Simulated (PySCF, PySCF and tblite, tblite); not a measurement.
# C₅H₉F₃: conformers and averaged spectra, part 3 of 4

PySCF and tblite. Atoms count from 0.

## Step 15: Shieldings, conformer 4: PBE0/pcSseg-1

What the job is given:

```
{"job": {"xc": "PBE0", "basis": "pcSseg-1", "kind": "nmr", "pop": false}, "charge": 0, "multiplicity": 1}
C      1.579448     1.181948    -0.179940
C      1.334634    -0.319618    -0.244208
C     -0.013649    -0.736868    -0.843973
C     -1.175805    -0.931858     0.125042
C     -1.646341     0.286467     0.874645
F     -1.845088     1.333148     0.063477
F     -2.803971     0.041714     1.499551
F     -0.774717     0.676189     1.816360
H      2.576600     1.399028     0.233090
H      1.533927     1.628855    -1.186548
H      0.842613     1.700313     0.448171
H      2.133957    -0.773542    -0.853240
H      1.443352    -0.763505     0.761068
H     -0.312454    -0.015921    -1.623341
H      0.107938    -1.700294    -1.363103
H     -2.055309    -1.303683    -0.422960
H     -0.932131    -1.690343     0.885997
```

The program printed:

```text
coarse grid: 14272 points
cycle   1  E = -494.7293832043  dE =  9.337e-01  |g| = 8.872e-01  |ddm| = 3.406e+00
cycle   2  E = -494.6216147592  dE =  1.078e-01  |g| = 1.252e+00  |ddm| = 1.069e+00
cycle   3  E = -494.8685883631  dE = -2.470e-01  |g| = 6.600e-02  |ddm| = 6.155e-01
cycle   4  E = -494.8692378782  dE = -6.495e-04  |g| = 3.748e-02  |ddm| = 6.956e-02
cycle   5  E = -494.8695468847  dE = -3.090e-04  |g| = 3.786e-03  |ddm| = 2.883e-02
cycle   6  E = -494.8695495657  dE = -2.681e-06  |g| = 1.128e-03  |ddm| = 3.806e-03
final grid: 139200 points
cycle   7  E = -494.9366571656  dE = -5.288e-05  |g| = 9.405e-03  |ddm| = 2.710e-02
cycle   8  E = -494.9366455101  dE =  1.166e-05  |g| = 1.223e-02  |ddm| = 1.590e-02
cycle   9  E = -494.9366781908  dE = -3.268e-05  |g| = 7.792e-04  |ddm| = 8.606e-03
cycle  10  E = -494.9366782796  dE = -8.885e-08  |g| = 2.789e-04  |ddm| = 6.066e-04
cycle  11  E = -494.9366782916  dE = -1.197e-08  |g| = 5.758e-05  |ddm| = 1.789e-04
cycle  12  E = -494.9366782923  dE = -6.422e-10  |g| = 1.328e-05  |ddm| = 5.131e-05
converged SCF energy = -494.9366782923

GIAO shielding tensors (ppm)
atom      isotropic    diamagn.    paramagn.     s11        s22        s33       span
  0 C      167.951     247.121     -79.169    153.106    166.689    184.060     30.954
  1 C      160.404     246.615     -86.211    150.099    158.693    172.422     22.323
  2 C      159.253     247.624     -88.371    148.384    155.293    174.083     25.699
  3 C      147.222     249.993    -102.771    136.018    144.788    160.861     24.843
  4 C       51.806     241.940    -190.135     46.852     51.357     57.209     10.357
  5 F      262.083     475.793    -213.710    167.808    283.416    335.024    167.216
  6 F      250.626     469.542    -218.916    164.540    247.641    339.697    175.157
  7 F      252.676     476.551    -223.875    158.757    260.798    338.472    179.715
  8 H       30.253      28.388       1.865     25.775     27.142     37.841     12.066
  9 H       30.516      29.667       0.849     26.959     27.970     36.619      9.660
 10 H       29.705      30.828      -1.123     24.217     30.628     34.271     10.054
 11 H       29.679      30.049      -0.371     23.897     28.641     36.498     12.601
 12 H       30.080      31.285      -1.205     26.658     28.949     34.632      7.974
 13 H       29.905      31.517      -1.611     26.463     28.982     34.271      7.808
 14 H       29.683      30.561      -0.879     23.646     28.844     36.558     12.913
 15 H       29.327      28.963       0.364     24.459     28.739     34.784     10.325
 16 H       29.497      29.942      -0.445     25.584     28.713     34.195      8.611
```

Wall time 18 s (1 thread of Arm Neoverse V2, shared host); peak memory 1.1 GiB.

In short: HOMO -9.25 eV, LUMO 1.28 eV; dipole 2.28 D.

## Step 16: Single-point energy, conformer 4: PBE0/def2-TZVP

Changed since step 15:

```diff
@@ -1,2 +1,2 @@
-{"job": {"xc": "PBE0", "basis": "pcSseg-1", "kind": "nmr", "pop": false}, "charge": 0, "multiplicity": 1}
+{"job": {"xc": "PBE0", "basis": "def2-TZVP", "kind": "sp"}, "charge": 0, "multiplicity": 1}
 C      1.579448     1.181948    -0.179940
```

The program printed:

```text
coarse grid: 14272 points
cycle   1  E = -495.0399336241  dE =  9.346e-01  |g| = 9.170e-01  |ddm| = 3.040e+00
cycle   2  E = -494.9171830560  dE =  1.228e-01  |g| = 1.316e+00  |ddm| = 1.072e+00
cycle   3  E = -495.1835419583  dE = -2.664e-01  |g| = 7.064e-02  |ddm| = 6.212e-01
cycle   4  E = -495.1842392343  dE = -6.973e-04  |g| = 4.263e-02  |ddm| = 7.912e-02
cycle   5  E = -495.1846368792  dE = -3.976e-04  |g| = 4.475e-03  |ddm| = 3.292e-02
cycle   6  E = -495.1846407649  dE = -3.886e-06  |g| = 1.311e-03  |ddm| = 5.191e-03
final grid: 139200 points
cycle   7  E = -495.1842905800  dE = -1.172e-04  |g| = 8.893e-03  |ddm| = 7.528e-02
cycle   8  E = -495.1842809831  dE =  9.597e-06  |g| = 1.111e-02  |ddm| = 1.474e-02
cycle   9  E = -495.1843091626  dE = -2.818e-05  |g| = 8.828e-04  |ddm| = 8.274e-03
cycle  10  E = -495.1843092584  dE = -9.586e-08  |g| = 3.720e-04  |ddm| = 8.648e-04
cycle  11  E = -495.1843092789  dE = -2.046e-08  |g| = 8.274e-05  |ddm| = 2.611e-04
cycle  12  E = -495.1843092802  dE = -1.255e-09  |g| = 1.829e-05  |ddm| = 7.260e-05
cycle  13  E = -495.1843092802  dE = -5.059e-11  |g| = 6.040e-06  |ddm| = 1.564e-05
converged SCF energy = -495.1843092802
```

Run time: 22 s. Hardware: 1 thread of Arm Neoverse V2, shared host; peak memory 1.1 GiB.

In short: HOMO -9.21 eV, LUMO 1.05 eV; dipole 2.31 D.

## Step 17: Couplings, conformer 1: B3LYP/pcJ-1+pcSseg-1

What the job is given:

```
{"job": {"xc": "B3LYP", "basis": {"default": "pcSseg-1", "H": "pcJ-1", "F": "pcJ-1"}, "nuclei": ["H", "F", "P", "Si", "B"], "kind": "j"}, "charge": 0, "multiplicity": 1}
C     -2.452270     0.185490    -0.948897
C     -1.367636    -0.128723     0.068192
C      0.037529     0.091886    -0.473713
C      1.119825    -0.240670     0.540399
C      2.513689     0.013263     0.034062
F      2.777381    -0.694117    -1.071441
F      2.704405     1.303710    -0.269297
F      3.431439    -0.319864     0.947634
H     -2.358710    -0.453420    -1.841621
H     -3.457541     0.028264    -0.530246
H     -2.391081     1.232522    -1.286181
H     -1.510285     0.492971     0.969646
H     -1.466911    -1.174909     0.407603
H      0.189152    -0.521931    -1.377434
H      0.151522     1.141460    -0.793316
H      0.999575     0.356431     1.458013
H      1.072918    -1.300333     0.836376
```

The program printed:

```text
coarse grid: 14272 points
cycle   1  E = -495.2699679351  dE =  8.768e-01  |g| = 9.590e-01  |ddm| = 3.106e+00
cycle   2  E = -495.0978591127  dE =  1.721e-01  |g| = 1.455e+00  |ddm| = 1.226e+00
cycle   3  E = -495.4298991881  dE = -3.320e-01  |g| = 7.761e-02  |ddm| = 7.334e-01
cycle   4  E = -495.4307815226  dE = -8.823e-04  |g| = 4.663e-02  |ddm| = 8.243e-02
cycle   5  E = -495.4312590462  dE = -4.775e-04  |g| = 5.132e-03  |ddm| = 3.528e-02
cycle   6  E = -495.4312641029  dE = -5.057e-06  |g| = 1.869e-03  |ddm| = 5.800e-03
final grid: 139200 points
cycle   7  E = -495.5007437890  dE = -1.459e-04  |g| = 9.241e-03  |ddm| = 2.482e-02
cycle   8  E = -495.5007298469  dE =  1.394e-05  |g| = 1.267e-02  |ddm| = 1.453e-02
cycle   9  E = -495.5007602638  dE = -3.042e-05  |g| = 5.927e-04  |ddm| = 8.380e-03
cycle  10  E = -495.5007602903  dE = -2.647e-08  |g| = 4.096e-04  |ddm| = 5.588e-04
cycle  11  E = -495.5007603238  dE = -3.353e-08  |g| = 3.596e-05  |ddm| = 2.744e-04
cycle  12  E = -495.5007603241  dE = -2.290e-10  |g| = 1.346e-05  |ddm| = 3.631e-05
converged SCF energy = -495.5007603241

Indirect spin-spin couplings (Hz)
  i      j    bonds     total        FC       PSO       DSO        SD
  5 F    6 F    2     55.768    41.647   -33.661    -0.327    48.108
  5 F    7 F    2     65.115    41.694   -25.206    -0.391    49.018
  5 F   11 H    5      1.607     1.720     0.808    -0.876    -0.044
  5 F   12 H    5     -0.161    -0.018     0.260    -0.344    -0.058
  5 F   13 H    4      0.954     1.232    -1.539     1.483    -0.222
  5 F   15 H    3     26.244    27.354     0.948    -2.070     0.012
  5 F   16 H    3      0.943     0.633     0.560     0.112    -0.362
  6 F    7 F    2     64.585    41.677   -25.591    -0.391    48.890
  6 F   12 H    5      1.566     1.682     0.793    -0.872    -0.037
  6 F   14 H    4      0.842     1.064    -1.480     1.496    -0.238
  6 F   15 H    3      1.845     1.590     0.477     0.194    -0.415
  6 F   16 H    3     26.455    27.564     0.950    -2.067     0.007
  7 F    9 H    6      0.856     0.870     0.648    -0.695     0.033
  7 F   11 H    5      0.164     0.091     0.640    -0.564    -0.003
  7 F   12 H    5      0.179     0.099     0.632    -0.551    -0.001
  7 F   13 H    4     -1.652    -1.144     0.811    -1.240    -0.078
  7 F   14 H    4     -1.737    -1.186     0.789    -1.273    -0.067
  7 F   15 H    3      1.401     1.747    -0.067     0.241    -0.520
  7 F   16 H    3      2.274     2.683    -0.152     0.302    -0.558
  8 H    9 H    2    -14.395   -14.238     2.427    -2.584         -
  8 H   10 H    2    -13.934   -13.801     2.328    -2.461         -
  8 H   11 H    3     16.229    16.648     2.363    -2.782         -
  8 H   12 H    3      4.383     4.512     0.385    -0.513         -
  8 H   14 H    4     -0.367    -0.262     0.270    -0.375         -
  9 H   10 H    2    -14.401   -14.245     2.426    -2.583         -
  9 H   11 H    3      3.861     3.987     0.335    -0.461         -
  9 H   12 H    3      3.656     3.787     0.358    -0.488         -
  9 H   13 H    4     -0.481    -0.267     1.155    -1.369         -
  9 H   14 H    4     -0.512    -0.300     1.139    -1.351         -
  9 H   15 H    5     -0.207    -0.113     0.592    -0.687         -
  9 H   16 H    5     -0.208    -0.110     0.605    -0.702         -
 10 H   11 H    3      4.149     4.282     0.409    -0.542         -
 10 H   12 H    3     16.271    16.689     2.364    -2.783         -
 10 H   13 H    4     -0.355    -0.260     0.214    -0.308         -
 11 H   12 H    2    -14.668   -14.663     1.826    -1.832         -
 11 H   13 H    3     14.743    15.124     2.199    -2.580         -
 11 H   14 H    3      4.557     4.612     0.107    -0.162         -
 11 H   16 H    4     -0.324    -0.252     0.170    -0.242         -
 12 H   13 H    3      4.236     4.302     0.156    -0.222         -
 12 H   14 H    3     14.808    15.189     2.195    -2.575         -
 12 H   15 H    4     -0.299    -0.248     0.051    -0.103         -
 13 H   14 H    2    -14.589   -14.671     1.404    -1.323         -
 13 H   15 H    3     15.331    15.682     2.101    -2.452         -
 13 H   16 H    3      4.682     4.696    -0.092     0.078         -
 14 H   15 H    3      3.958     3.988    -0.009    -0.021         -
 14 H   16 H    3     15.369    15.720     2.099    -2.450         -
 15 H   16 H    2    -15.604   -15.686     1.445    -1.363         -
```

Run time: 63 s. Hardware: 1 thread of Arm Neoverse V2, shared host; peak memory 1.1 GiB.

Key values: HOMO -9.28 eV, LUMO 0.96 eV; dipole 2.43 D.

## Step 18: Couplings, conformer 2: B3LYP/pcJ-1+pcSseg-1

What the job is given:

```
{"job": {"xc": "B3LYP", "basis": {"default": "pcSseg-1", "H": "pcJ-1", "F": "pcJ-1"}, "nuclei": ["H", "F", "P", "Si", "B"], "kind": "j"}, "charge": 0, "multiplicity": 1}
C      2.147644    -0.135691    -0.600730
C      1.394350     0.003956     0.713772
C     -0.037783     0.507726     0.571496
C     -0.941374    -0.425160    -0.221661
C     -2.368539     0.047169    -0.276793
F     -2.466701     1.268047    -0.818126
F     -3.127332    -0.773904    -1.010070
F     -2.916614     0.111727     0.943343
H      3.194168    -0.429235    -0.430029
H      1.701156    -0.899420    -1.256592
H      2.155884     0.815084    -1.157939
H      1.388114    -0.965173     1.243511
H      1.938938     0.700443     1.372255
H     -0.475261     0.653475     1.572150
H     -0.037067     1.498897     0.087190
H     -0.602488    -0.531878    -1.262958
H     -0.954093    -1.434033     0.220571
```

The program printed:

```text
coarse grid: 14272 points
cycle   1  E = -495.2703750321  dE =  8.758e-01  |g| = 9.592e-01  |ddm| = 3.098e+00
cycle   2  E = -495.0983323949  dE =  1.720e-01  |g| = 1.455e+00  |ddm| = 1.218e+00
cycle   3  E = -495.4302833303  dE = -3.320e-01  |g| = 7.427e-02  |ddm| = 7.287e-01
cycle   4  E = -495.4310532040  dE = -7.699e-04  |g| = 4.618e-02  |ddm| = 7.922e-02
cycle   5  E = -495.4315164738  dE = -4.633e-04  |g| = 6.577e-03  |ddm| = 3.588e-02
cycle   6  E = -495.4315258503  dE = -9.376e-06  |g| = 1.522e-03  |ddm| = 7.389e-03
final grid: 139200 points
cycle   7  E = -495.4996118598  dE = -1.456e-04  |g| = 8.563e-03  |ddm| = 2.707e-02
cycle   8  E = -495.4995991040  dE =  1.276e-05  |g| = 1.173e-02  |ddm| = 1.386e-02
cycle   9  E = -495.4996266798  dE = -2.758e-05  |g| = 5.448e-04  |ddm| = 8.020e-03
cycle  10  E = -495.4996266962  dE = -1.639e-08  |g| = 4.014e-04  |ddm| = 5.236e-04
cycle  11  E = -495.4996267270  dE = -3.083e-08  |g| = 3.644e-05  |ddm| = 2.568e-04
cycle  12  E = -495.4996267273  dE = -2.779e-10  |g| = 8.455e-06  |ddm| = 3.802e-05
converged SCF energy = -495.4996267273

Indirect spin-spin couplings (Hz)
  i      j    bonds     total        FC       PSO       DSO        SD
  5 F    6 F    2     64.811    41.939   -25.824    -0.380    49.075
  5 F    7 F    2     56.470    41.770   -33.141    -0.321    48.162
  5 F   11 H    5      1.579     1.697     0.822    -0.890    -0.050
  5 F   14 H    4      1.075     1.378    -1.574     1.496    -0.226
  5 F   15 H    3      0.838     0.498     0.547     0.156    -0.363
  5 F   16 H    3     25.934    27.041     0.929    -2.054     0.017
  6 F    7 F    2     63.196    41.696   -26.671    -0.385    48.557
  6 F   11 H    5      0.279     0.216     0.662    -0.601     0.001
  6 F   12 H    5      3.485     3.435     1.004    -1.028     0.074
  6 F   13 H    4     -1.815    -1.237     0.787    -1.300    -0.065
  6 F   14 H    4     -1.630    -1.119     0.806    -1.236    -0.081
  6 F   15 H    3      2.643     3.047    -0.201     0.372    -0.576
  6 F   16 H    3      1.217     1.542    -0.062     0.239    -0.503
  7 F    8 H    6      0.766     0.853     0.691    -0.777    -0.000
  7 F    9 H    6      0.406     0.319     0.642    -0.603     0.049
  7 F   11 H    5     -0.159    -0.007     0.137    -0.231    -0.058
  7 F   12 H    5     -0.217    -0.128     0.473    -0.553    -0.009
  7 F   13 H    4      0.824     1.049    -1.499     1.531    -0.257
  7 F   15 H    3     26.362    27.461     0.935    -2.032    -0.001
  7 F   16 H    3      2.132     1.871     0.460     0.224    -0.423
  8 H    9 H    2    -14.924   -14.801     2.308    -2.431         -
  8 H   10 H    2    -14.705   -14.552     2.364    -2.517         -
  8 H   11 H    3      2.970     3.105     0.394    -0.529         -
  8 H   12 H    3      4.886     5.002     0.272    -0.387         -
  8 H   13 H    4      1.077     1.271     1.335    -1.529         -
  8 H   14 H    4     -0.561    -0.354     1.104    -1.312         -
  8 H   15 H    5     -0.193    -0.097     0.622    -0.718         -
  9 H   10 H    2    -13.583   -13.473     2.221    -2.331         -
  9 H   11 H    3      4.956     5.066     0.274    -0.385         -
  9 H   12 H    3     17.029    17.444     2.340    -2.755         -
  9 H   13 H    4     -0.863    -0.617     1.253    -1.499         -
  9 H   14 H    4     -0.406    -0.264     0.386    -0.528         -
  9 H   15 H    5      0.232    -0.211    -2.349     2.792         -
 10 H   11 H    3     16.277    16.688     2.343    -2.754         -
 10 H   12 H    3      3.580     3.726     0.470    -0.616         -
 10 H   13 H    4     -0.522    -0.316     1.120    -1.326         -
 11 H   12 H    2    -15.665   -15.631     1.899    -1.932         -
 11 H   13 H    3      3.378     3.424     0.055    -0.101         -
 11 H   14 H    3     14.636    15.010     2.191    -2.565         -
 11 H   15 H    4     -0.372    -0.256     0.287    -0.403         -
 12 H   13 H    3      4.847     4.868    -0.127     0.105         -
 12 H   14 H    3      3.537     3.592     0.103    -0.159         -
 12 H   15 H    4     -0.909    -0.681     1.208    -1.436         -
 12 H   16 H    4     -0.455    -0.265     1.062    -1.252         -
 13 H   14 H    2    -15.084   -15.143     1.455    -1.396         -
 13 H   15 H    3     15.978    16.329     2.083    -2.434         -
 13 H   16 H    3      3.647     3.685     0.017    -0.055         -
 14 H   15 H    3      4.998     4.999    -0.172     0.170         -
 14 H   16 H    3     15.202    15.549     2.089    -2.436         -
 15 H   16 H    2    -15.461   -15.559     1.370    -1.272         -
```

Run time: 64 s. Hardware: 1 thread of Arm Neoverse V2, shared host; peak memory 1.1 GiB.

This run: HOMO -9.32 eV, LUMO 0.96 eV; dipole 2.46 D.

## Step 19: Couplings, conformer 3: B3LYP/pcJ-1+pcSseg-1

What the job is given:

```
{"job": {"xc": "B3LYP", "basis": {"default": "pcSseg-1", "H": "pcJ-1", "F": "pcJ-1"}, "nuclei": ["H", "F", "P", "Si", "B"], "kind": "j"}, "charge": 0, "multiplicity": 1}
C     -1.949684     0.105935     0.481358
C     -0.937431     0.932724    -0.296166
C      0.076893     0.109823    -1.088269
C      0.926856    -0.875977    -0.292857
C      1.830139    -0.249970     0.736950
F      2.553397     0.753041     0.223348
F      1.149203     0.251506     1.778476
F      2.689727    -1.147418     1.231692
H     -2.479629    -0.604601    -0.174347
H     -1.470920    -0.470984     1.287140
H     -2.707717     0.748931     0.953236
H     -1.467296     1.584167    -1.010889
H     -0.410452     1.612275     0.392890
H     -0.455729    -0.470803    -1.860182
H      0.751772     0.790526    -1.631724
H      0.310198    -1.620128     0.233969
H      1.583674    -1.437019    -0.974534
```

The program printed:

```text
coarse grid: 14272 points
cycle   1  E = -495.2668316003  dE =  8.698e-01  |g| = 9.557e-01  |ddm| = 3.070e+00
cycle   2  E = -495.1014102986  dE =  1.654e-01  |g| = 1.441e+00  |ddm| = 1.213e+00
cycle   3  E = -495.4259147632  dE = -3.245e-01  |g| = 7.758e-02  |ddm| = 7.166e-01
cycle   4  E = -495.4267587327  dE = -8.440e-04  |g| = 4.785e-02  |ddm| = 8.360e-02
cycle   5  E = -495.4272517453  dE = -4.930e-04  |g| = 6.207e-03  |ddm| = 3.706e-02
cycle   6  E = -495.4272598185  dE = -8.073e-06  |g| = 1.474e-03  |ddm| = 6.997e-03
final grid: 139200 points
cycle   7  E = -495.4983714452  dE = -1.470e-04  |g| = 9.305e-03  |ddm| = 2.503e-02
cycle   8  E = -495.4983562293  dE =  1.522e-05  |g| = 1.303e-02  |ddm| = 1.450e-02
cycle   9  E = -495.4983880940  dE = -3.186e-05  |g| = 6.484e-04  |ddm| = 8.413e-03
cycle  10  E = -495.4983881391  dE = -4.505e-08  |g| = 3.967e-04  |ddm| = 6.273e-04
cycle  11  E = -495.4983881706  dE = -3.156e-08  |g| = 5.538e-05  |ddm| = 2.717e-04
cycle  12  E = -495.4983881712  dE = -5.688e-10  |g| = 1.061e-05  |ddm| = 5.607e-05
converged SCF energy = -495.4983881712

Indirect spin-spin couplings (Hz)
  i      j    bonds     total        FC       PSO       DSO        SD
  5 F    6 F    2     57.672    41.011   -31.586    -0.209    48.456
  5 F    7 F    2     65.866    41.596   -24.628    -0.347    49.245
  5 F    8 H    6      0.216     0.262     0.919    -0.913    -0.052
  5 F    9 H    6      0.169     0.116     0.780    -0.645    -0.083
  5 F   10 H    6      0.498     0.519     0.813    -0.793    -0.040
  5 F   12 H    5      0.557     0.179    -0.425     0.939    -0.137
  5 F   13 H    4     -0.288     0.121     0.802    -1.080    -0.131
  5 F   14 H    4      0.900     1.285    -1.717     1.521    -0.189
  5 F   15 H    3     25.365    26.454     0.895    -2.015     0.032
  5 F   16 H    3     -0.629    -1.117     0.808    -0.066    -0.254
  6 F    7 F    2     66.983    43.773   -25.910    -0.283    49.404
  6 F    8 H    6     -0.275    -0.029     0.277    -0.512    -0.011
  6 F    9 H    6      1.202     1.473    -2.261     1.792     0.199
  6 F   10 H    6      0.173     0.369    -0.182    -0.042     0.028
  6 F   11 H    5      1.569     1.654     0.646    -0.786     0.056
  6 F   12 H    5      5.307     5.776    -2.756     2.104     0.182
  6 F   13 H    4      0.468     0.698     1.121    -1.242    -0.109
  6 F   15 H    3      3.533     3.532     0.056     0.470    -0.524
  6 F   16 H    3     30.626    31.714     0.903    -2.000     0.009
  7 F   11 H    5      2.254     2.462     1.064    -1.284     0.013
  7 F   13 H    4      3.946     3.664     1.333    -1.220     0.168
  7 F   14 H    4     -1.759    -1.236     0.727    -1.145    -0.105
  7 F   15 H    3     -0.611    -0.321     0.005     0.134    -0.429
  7 F   16 H    3      5.569     6.189    -0.414     0.512    -0.718
  8 H    9 H    2    -13.091   -13.005     2.121    -2.207         -
  8 H   10 H    2    -14.613   -14.481     2.308    -2.440         -
  8 H   11 H    3      3.358     3.504     0.452    -0.598         -
  8 H   12 H    3     16.200    16.580     2.213    -2.594         -
  8 H   14 H    4     -0.516    -0.303     1.160    -1.373         -
  9 H   10 H    2    -15.187   -15.097     2.145    -2.235         -
  9 H   11 H    3     16.660    17.054     2.241    -2.635         -
  9 H   12 H    3      5.107     5.165    -0.043    -0.015         -
  9 H   13 H    4     -0.421    -0.258     0.510    -0.673         -
  9 H   14 H    4     -0.853    -0.605     1.223    -1.470         -
  9 H   15 H    5      0.227    -0.209    -2.399     2.835         -
  9 H   16 H    5     -0.160    -0.048     0.694    -0.806         -
 10 H   11 H    3      5.012     5.118     0.199    -0.305         -
 10 H   12 H    3      3.012     3.106     0.206    -0.301         -
 10 H   13 H    4     -0.632    -0.416     1.128    -1.344         -
 10 H   14 H    4      1.053     1.250     1.343    -1.540         -
 10 H   15 H    5     -0.207    -0.103     0.645    -0.749         -
 10 H   16 H    5     -0.321    -0.117     1.186    -1.390         -
 11 H   12 H    2    -15.851   -15.873     1.681    -1.659         -
 11 H   13 H    3      4.828     4.871     0.029    -0.071         -
 11 H   14 H    3      3.688     3.714    -0.089     0.063         -
 11 H   15 H    4     -0.864    -0.639     1.171    -1.397         -
 11 H   16 H    4      0.264     0.443     1.293    -1.472         -
 12 H   13 H    3     15.292    15.657     2.134    -2.499         -
 12 H   14 H    3      4.130     4.137    -0.207     0.199         -
 12 H   15 H    4     -0.378    -0.219     0.391    -0.550         -
 12 H   16 H    4     -0.844    -0.609     1.239    -1.475         -
 13 H   14 H    2    -16.121   -16.134     1.659    -1.646         -
 13 H   15 H    3      4.048     4.076    -0.019    -0.010         -
 13 H   16 H    3      4.794     4.790    -0.226     0.230         -
 14 H   15 H    3     15.672    16.013     2.082    -2.423         -
 14 H   16 H    3      3.919     3.927    -0.170     0.162         -
 15 H   16 H    2    -16.682   -16.766     1.412    -1.328         -
```

Wall time 69 s (1 thread of Arm Neoverse V2, shared host); peak memory 1.1 GiB.

In short: HOMO -9.15 eV, LUMO 0.92 eV; dipole 2.23 D.

[end of part 3 of 4]
